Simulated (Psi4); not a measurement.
**AlHBrF (SMILES [F][AlH][Br]): r2SCAN/cc-pVDZ**

What is the energy change on altering one bond length of AlHBrF at r2SCAN/cc-pVDZ? 

The calculation is run with Psi4 1.11.

## 1. Starting point

AlHBrF: 4 atoms, total charge 0, spin state singlet. SMILES: `[F][AlH][Br]`. The shape is that of a PBE0-D4/def2-TZVP optimisation.

Bond lengths: F1–Al2 1.641 Å, Al2–Br3 2.237 Å, Al2–H4 1.563 Å. Angles: F1–Al2–Br3 117.7°, F1–Al2–H4 119.7°, Br3–Al2–H4 122.6°.

## 2. A single-point energy at r2SCAN/cc-pVDZ

job.in reads:

```
memory 1.6 GB

molecule mol {
  F
  Al 1 1.640878
  Br 2 2.236947 1 117.71446
  H 2 1.562875 1 119.7128 3 -179.9912
  symmetry c1
}

set {
  basis cc-pVDZ
  reference rks
  puream true
  e_convergence 1e-09
  d_convergence 1e-08
  scf_type pk
  dft_radial_points 99
  dft_spherical_points 590
}

E, wfn = energy("r2scan", return_wfn=True)
```

The run is started by

```
psi4 -n 1 job.in job.out
```

job.out:

```text
[...]
  Running in c1 symmetry.
[...]
  Nuclear repulsion =  207.028639397179404
[...]
  Multiplicity = 1
[...]
  Nalpha       = 29
  Nbeta        = 29
[...]
    Number of basis functions: 64
[...]
   @RKS iter   1: -2916.82599818432118   -1.53014e+00   1.21152e-02 ADIIS/DIIS
[...]
   @RKS iter  11: -2917.04705830000239   -1.27329e-11   6.21679e-09 DIIS
[...]
    Orbital Energies [Eh]
    ---------------------
    Doubly Occupied:
       1A   -482.265016     2A    -62.341595     3A    -56.123296
       4A    -56.122212     5A    -56.121849     6A    -55.841950
       7A    -24.481978     8A     -8.656271     9A     -6.458314
      10A     -6.452914    11A     -6.451548    12A     -4.136048
      13A     -2.677821    14A     -2.673341    15A     -2.669971
      16A     -2.553723    17A     -2.552325    18A     -2.551331
      19A     -2.547239    20A     -2.547196    21A     -1.120934
      22A     -0.744828    23A     -0.437531    24A     -0.379386
      25A     -0.376943    26A     -0.373118    27A     -0.318712
      28A     -0.298596    29A     -0.288552
[...]
  @RKS Final Energy: -2917.04705830000239
   => Energetics <=
    Nuclear Repulsion Energy =            207.0286393971794041
    One-Electron Energy =               -4471.8810042510531275
    Two-Electron Energy =                1468.6139701923582379
    DFT Exchange-Correlation Energy =    -120.8086636384870758
    Empirical Dispersion Energy =           0.0000000000000000
    VV10 Nonlocal Energy =                  0.0000000000000000
    Total Energy =                      -2917.0470583000023908
[...]
 Multipole Moments:
 ------------------------------------------------------------------------------------
     Multipole            Electronic (a.u.)      Nuclear  (a.u.)        Total (a.u.)
 ------------------------------------------------------------------------------------
 L = 1.  Multiply by 2.5417464519 to convert [e a0] to [Debye]
 Dipole X            :          0.0003278           -0.0002111            0.0001167
 Dipole Y            :         -6.1316107            6.4433948            0.3117841
 Dipole Z            :          2.9966860           -2.6483350            0.3483510
 Magnitude           :                                                    0.4675016
[...]
```

Run time: 35 s. Hardware: 1 thread of Intel Xeon Platinum 8259CL at 2.50GHz (Skylake/Cascade Lake), shared host; peak memory 1.3 GiB.

## 3. The distorted shape: energy and forces at r2SCAN/cc-pVDZ

job.py reads:

```python
import psi4

psi4.set_memory('1600 MB')
psi4.set_num_threads(1)
psi4.set_output_file('psi4.out', False)

mol = psi4.geometry("""
0 1
F      1.102493    -1.245741     1.891937
Al     0.132300     0.076200     0.056400
Br    -1.566600    -0.822700    -1.088000
H      0.710500     1.491300    -0.268800
units angstrom
symmetry c1
""")

options = {'basis': 'cc-pVDZ', 'puream': True, 'e_convergence': 1e-09, 'd_convergence': 1e-08, 'scf_type': 'pk', 'dft_radial_points': 99, 'dft_spherical_points': 590}
psi4.set_options(options)

E, wfn = psi4.gradient("r2scan", return_wfn=True)
psi4.oeprop(wfn, "MULLIKEN_CHARGES", "DIPOLE", "QUADRUPOLE")
print('gradient / Eh bohr^-1')
print(E.np.round(6))
print(f'energy = {wfn.energy():.10f} Eh')
```

The run is started by

```
python job.py
```

psi4.out, cut to the lines that bear on the results:

```text
[...]
  Running in c1 symmetry.
[...]
  Nuclear repulsion =  185.517539858163786
[...]
  Multiplicity = 1
[...]
  Nalpha       = 29
  Nbeta        = 29
[...]
    Number of basis functions: 64
[...]
   @RKS iter   1: -2916.66799052188844   -1.58516e+00   1.29578e-02 ADIIS/DIIS
[...]
   @RKS iter  12: -2916.93977807600095   -7.27596e-12   2.76664e-09 DIIS
[...]
  @RKS Final Energy: -2916.93977807600095
   => Energetics <=
    Nuclear Repulsion Energy =            185.5175398581637864
    One-Electron Energy =               -4428.5019723223831534
    Two-Electron Energy =                1446.7197455153223018
    DFT Exchange-Correlation Energy =    -120.6750911271043520
    Empirical Dispersion Energy =           0.0000000000000000
    VV10 Nonlocal Energy =                  0.0000000000000000
    Total Energy =                      -2916.9397780760009482
[...]
  -Total Gradient:
     Atom            X                  Y                   Z
    ------   -----------------  -----------------  -----------------
       1        0.031782733063    -0.043680727399     0.060370774080
       2       -0.029707409709     0.042003689492    -0.057180391716
       3        0.001262995362     0.002915416946    -0.000598875327
       4       -0.003285999267    -0.000954042987    -0.002721515720
[...]
 Multipole Moments:
 ------------------------------------------------------------------------------------
     Multipole            Electronic (a.u.)      Nuclear  (a.u.)        Total (a.u.)
 ------------------------------------------------------------------------------------
 L = 1.  Multiply by 2.5417464519 to convert [e a0] to [Debye]
 Dipole X            :         -5.8689645            5.3892005           -0.4797640
 Dipole Y            :         -2.1425902            3.1136432            0.9710530
 Dipole Z            :         -4.5729723            3.4610466           -1.1119256
 Magnitude           :                                                    1.5522552
 L = 2.  Multiply by 1.3450342976 to convert [e a0^2] to [Debye ang]
 Quadrupole XX       :       -266.6565913          237.8328892          -28.8237021
 Quadrupole XY       :        -21.2072827           23.3483854            2.1411027
[...]
  Mulliken Charges: (a.u.)
   Center  Symbol    Alpha    Beta     Spin     Total
[...]
```

The script printed:

```text
gradient / Eh bohr^-1
[[ 0.031783 -0.043681  0.060371]
 [-0.029707  0.042004 -0.05718 ]
 [ 0.001263  0.002915 -0.000599]
 [-0.003286 -0.000954 -0.002722]]
energy = -2916.9397780760 Eh
```

It took 82 s on 1 thread of Intel Xeon Platinum 8259CL at 2.50GHz (Skylake/Cascade Lake), shared host; peak memory 1.3 GiB.

## 4. Results

At r2SCAN/cc-pVDZ:

| quantity | value |
| --- | --- |
| first shape: total energy | -2917.04706 Eh |
| first shape: dipole moment | 1.19 D |
| first shape: HOMO energy | -7.85 eV |
| first shape: LUMO energy | -1.67 eV |
| first shape: HOMO–LUMO gap | 6.18 eV |
| distorted shape: total energy | -2916.93978 Eh |
| distorted shape: dipole moment | 3.95 D |
| distorted shape: HOMO energy | -6.59 eV |
| distorted shape: LUMO energy | -3.11 eV |
| distorted shape: HOMO–LUMO gap | 3.48 eV |
| distorted shape: largest force on an atom | 4.166 eV/Å |
| energy change with the F1–Al2 bond stretched from 1.641 to 2.461 Å | 2.919 eV |

What this shows: With the F1–Al2 bond stretched from 1.641 to 2.461 Å the energy rises by 2.92 eV (282 kJ/mol). The first shape isn't relaxed at this level, so the change isn't measured from a minimum.
